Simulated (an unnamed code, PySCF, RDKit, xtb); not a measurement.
# GeI2F2: which of the isomers drawn lies lowest?, part 2 of 2

A sample of isomers of GeI2F2 is drawn. Aim: find which of them has the lowest free energy at 298.15 K, then its properties. The sample is small against all isomers, and the most stable one of this formula need not be in it. One structure proposed beforehand is put among the starts (marked given), to see whether the search confirms or beats it.

xtb, the unnamed code and PySCF; isolated molecules. Earlier steps stand in the parts before.

**14. Electronic excitations (TD-CAM-B3LYP/def2-SVPD)**

An in-house driver calls PySCF's response routines at TD-CAM-B3LYP/def2-SVPD; it has no typed input.

Log:

```text
coarse grid: 34072 points
cycle   1  E = -2869.0417142477  dE = -6.102e+01  |g| = 4.050e+00  |ddm| = 1.387e+01
cycle   2  E = -2868.1502431623  dE =  8.915e-01  |g| = 3.913e+00  |ddm| = 1.346e+01
cycle   3  E = -2871.4788138909  dE = -3.329e+00  |g| = 1.317e+00  |ddm| = 7.327e+00
cycle   4  E = -2871.8885017357  dE = -4.097e-01  |g| = 4.676e-01  |ddm| = 1.977e+00
cycle   5  E = -2871.9166664369  dE = -2.816e-02  |g| = 1.869e-01  |ddm| = 4.470e-01
cycle   6  E = -2871.9240607618  dE = -7.394e-03  |g| = 5.908e-02  |ddm| = 3.149e-01
cycle   7  E = -2871.9247028696  dE = -6.421e-04  |g| = 9.907e-03  |ddm| = 6.176e-02
cycle   8  E = -2871.9247328646  dE = -3.000e-05  |g| = 2.610e-03  |ddm| = 1.957e-02
cycle   9  E = -2871.9247359082  dE = -3.044e-06  |g| = 8.101e-04  |ddm| = 6.713e-03
final grid: 64336 points
cycle  10  E = -2871.9247844720  dE = -1.836e-07  |g| = 7.595e-04  |ddm| = 2.673e-03
cycle  11  E = -2871.9247844589  dE =  1.315e-08  |g| = 8.530e-04  |ddm| = 2.333e-03
cycle  12  E = -2871.9247846595  dE = -2.006e-07  |g| = 9.854e-05  |ddm| = 1.194e-03
cycle  13  E = -2871.9247846612  dE = -1.759e-09  |g| = 2.306e-05  |ddm| = 9.921e-05
cycle  14  E = -2871.9247846616  dE = -3.270e-10  |g| = 1.940e-05  |ddm| = 8.495e-05
converged SCF energy = -2871.9247846616

Static polarisability (au): isotropic 97.924, principal 76.457 86.734 130.582

Singlet excitations
state   eV       nm        f      main configurations
  1   4.2636    290.8   0.02170   H->L 0.96
  2   4.3846    282.8   0.00000   H-1->L 0.97
  3   4.6792    265.0   0.00515   H-2->L 0.96
  4   4.7869    259.0   0.00662   H-3->L 0.95
  5   6.4459    192.3   0.29462   H-4->L 0.79, H-1->L+2 0.13
  6   6.9143    179.3   0.00000   H->L+2 0.97
  7   7.2262    171.6   0.04609   H-1->L+2 0.53, H->L+4 0.20, H->L+3 0.13
  8   7.3594    168.5   0.01472   H->L+1 0.67

Triplet excitations (Tamm-Dancoff, eV): 3.7653 3.9507 4.2043
```

The roots found:

| excited state | energy (eV) | strength |
| --- | --- | --- |
| 1 | 4.264 | 0.0217 |
| 2 | 4.385 | 0.0000 |
| 3 | 4.679 | 0.0052 |
| 4 | 4.787 | 0.0066 |
| 5 | 6.446 | 0.2946 |
| 6 | 6.914 | 0.0000 |
| 7 | 7.226 | 0.0461 |
| 8 | 7.359 | 0.0147 |

**15. The cation at the same geometry (PBE0/def2-TZVPD)**

File input.yaml:

```yaml
crystal:
  periodic: [false, false, false]
  atoms:
    - {symbol: F, position_ang: [0.149812, -0.116227, 1.772706]}
    - {symbol: F, position_ang: [1.303739, -1.168969, -0.450574]}
    - {symbol: Ge, position_ang: [0.075681, -0.072414, 0.053155]}
    - {symbol: I, position_ang: [-2.124070, -0.918122, -0.689750]}
    - {symbol: I, position_ang: [0.644638, 2.202132, -0.726936]}
basis:
  gaussian: {orbitals: def2-TZVPD}
magnetization: {spin_polarized: true, initial_magnetization: 1}
hamiltonian: {xc: pbe0}
total_charge: 1
```

The run is started by

```console
$ dft run input.yaml --threads 2 --pin off --max-ram 5220MiB --events-out events.jsonl --progress --plain --runs-dir runs
```

Log:

```text
Warning: RAYON_NUM_THREADS=2 ignored (pool sized by the plan → 2); use --threads N
Functional definition: PBE0
  name "PBE0"
  parameter a = 0.25
  parameter kappa = 0.804
  parameter beta = 0.06672455060314922
  exchange = (1 - a)*pbe_x(kappa = kappa, mu = beta*pi^2/3) + a*exact_x
  correlation = pbe_c(beta = beta)
1738 factors; their error is unknown
mean field evaluation 1: about -78127.1995 eV, gradient 6.1e1 eV
mean field evaluation 2: about -78019.0773 eV, gradient 1.7e2 eV
mean field evaluation 4: about -78138.4206 eV, gradient 7.8e0 eV
mean field evaluation 8: about -78138.5819 eV, gradient 1.1e-1 eV
mean field evaluation 16: about -78139.2828 eV, gradient 1.6e-3 eV
mean field evaluation 32: about -78139.2828 eV, gradient 3.0e-5 eV
mean field evaluation 64: about -78139.1308 eV, gradient 4.1e-3 eV
mean field -78139.28282361 eV, -2871.5656790595 hartree, gradient 7.8e-6 eV, S^2 0.758609; 7 other end points of the search recorded, 0 dependent functions left out
reference -78139.28286166 eV, -2871.5656804577 hartree; 50, 49 occupied and 202, 203 virtual orbitals, 1738 factors
Total energy: -78139.28286166 eV, -2871.5656804577 hartree
```

Wall time 2.1 min (2 threads of Arm Neoverse V2, shared host); peak memory 2 GiB.

Difference from the parent: 10.20 eV.

**16. The anion at the same geometry (PBE0/def2-TZVPD)**

Edit input.yaml of step 15 so:

```diff
@@ -10,4 +10,5 @@
   gaussian: {orbitals: def2-TZVPD}
+total_charge: -1
+scf: {lower_state_search: off}
 magnetization: {spin_polarized: true, initial_magnetization: 1}
-hamiltonian: {xc: pbe0}
-total_charge: 1
+hamiltonian: {xc: {name: PBE0}}
```

The run is started by

```console
$ dft run input.yaml --threads 2 --pin off --max-ram 5220MiB --events-out events.jsonl --progress --plain --runs-dir runs
```

Log (excerpt; [...] marks lines left out):

```text
Warning: RAYON_NUM_THREADS=2 ignored (pool sized by the plan → 2); use --threads N
Functional definition: PBE0
  name "PBE0"
[...]
1738 factors; their error is unknown
[...]
mean field -78150.71574931 eV, -2871.9858313294 hartree, gradient 8.4e-6 eV, S^2 0.753273; 0 other end points of the search recorded, 0 dependent functions left out
reference -78150.71580208 eV, -2871.9858332687 hartree; 51, 50 occupied and 201, 202 virtual orbitals, 1738 factors
Total energy: -78150.71580208 eV, -2871.9858332687 hartree
Checks for a lower state left out: stability, starts, cluster_reference, orbital_swaps, neighbouring_geometries, increment
```

Wall time 18 s (2 threads of Arm Neoverse V2, shared host); peak memory 1.2 GiB.

Parent less the species with the added electron: 1.23 eV.

**17. The triplet at the same geometry (PBE0/def2-TZVPD)**

File input.yaml:

```yaml
crystal:
  periodic: [false, false, false]
  atoms:
    - symbol: F
      position_ang: [0.149812, -0.116227, 1.772706]
    - symbol: F
      position_ang: [1.303739, -1.168969, -0.450574]
    - symbol: Ge
      position_ang: [0.075681, -0.072414, 0.053155]
    - symbol: I
      position_ang: [-2.124070, -0.918122, -0.689750]
    - symbol: I
      position_ang: [0.644638, 2.202132, -0.726936]
basis:
  gaussian:
    orbitals: def2-TZVPD
magnetization:
  spin_polarized: true
  initial_magnetization: 2
hamiltonian:
  xc: pbe0
```

The run is started by

```console
$ dft run input.yaml --threads 2 --pin off --max-ram 5220MiB --events-out events.jsonl --progress --plain --runs-dir runs
```

Log:

```text
Warning: RAYON_NUM_THREADS=2 ignored (pool sized by the plan → 2); use --threads N
Functional definition: PBE0
  name "PBE0"
  parameter a = 0.25
  parameter kappa = 0.804
  parameter beta = 0.06672455060314922
  exchange = (1 - a)*pbe_x(kappa = kappa, mu = beta*pi^2/3) + a*exact_x
  correlation = pbe_c(beta = beta)
1738 factors; their error is unknown
mean field evaluation 1: about -78140.5730 eV, gradient 3.8e1 eV
mean field evaluation 2: about -78108.0007 eV, gradient 9.8e1 eV
mean field evaluation 4: about -78144.8309 eV, gradient 4.9e0 eV
mean field evaluation 8: about -78144.8971 eV, gradient 2.1e-1 eV
mean field evaluation 16: about -78145.6012 eV, gradient 8.0e-3 eV
mean field evaluation 32: about -78145.6012 eV, gradient 2.7e-5 eV
mean field evaluation 64: about -78145.5382 eV, gradient 1.2e0 eV
mean field -78145.60116335 eV, -2871.7978737623 hartree, gradient 9.1e-6 eV, S^2 2.007743; 7 other end points of the search recorded, 0 dependent functions left out
reference -78145.60121903 eV, -2871.7978758086 hartree; 51, 49 occupied and 201, 203 virtual orbitals, 1738 factors
Total energy: -78145.60121903 eV, -2871.7978758086 hartree
```

Run time: 2 min. Hardware: 2 threads of Arm Neoverse V2, shared host; peak memory 2.1 GiB.

It lies 3.88 eV above the singlet.

**18. Results**

The summary covers parts 1 to 2.

| quantity | value |
| --- | --- |
| lowest structure found | [F][Ge]([F])([I])[I], singlet |
| next finalist | [F][Ge@TB3]([F])([I])[I], triplet, 63.0 kcal/mol higher in G |
| share at equilibrium, among the finalists | 100.0 % |
| funnel | 2 starts, 1 minima at GFN2-xTB, 2 screening runs, 2 relaxed, 2 ranked |
| dipole moment (PBE0/def2-TZVPD) | 2.23 D |
| HOMO energy (PBE0/def2-TZVPD) | -8.34 eV |
| LUMO energy (PBE0/def2-TZVPD) | -2.86 eV |
| HOMO–LUMO gap (PBE0/def2-TZVPD) | 5.47 eV |
| lowest excitation (TD-CAM-B3LYP/def2-SVPD) | 4.26 eV (f = 0.022) |
| strongest of the states computed, same level | 6.45 eV (f = 0.295) |
| lowest triplet excitation, same level, Tamm-Dancoff | 3.77 eV |
| vertical ionisation energy | 10.20 eV |
| vertical electron affinity | 1.23 eV |
| vertical triplet less singlet | +3.88 eV |

What this shows: The search ends on `[F][Ge]([F])([I])[I]`. Spin-orbit coupling, which matters for elements this heavy, is left out. The structure proposed beforehand is the winner. Lowest found is not proven lowest: the search is finite, and each finalist counts with one conformer. Only 1 drawn pattern was tried, so whole families of isomers are missing, and the result ranks this sample alone. The lowest isomer need not be the one that is made and kept in a bottle, which depends on barriers.
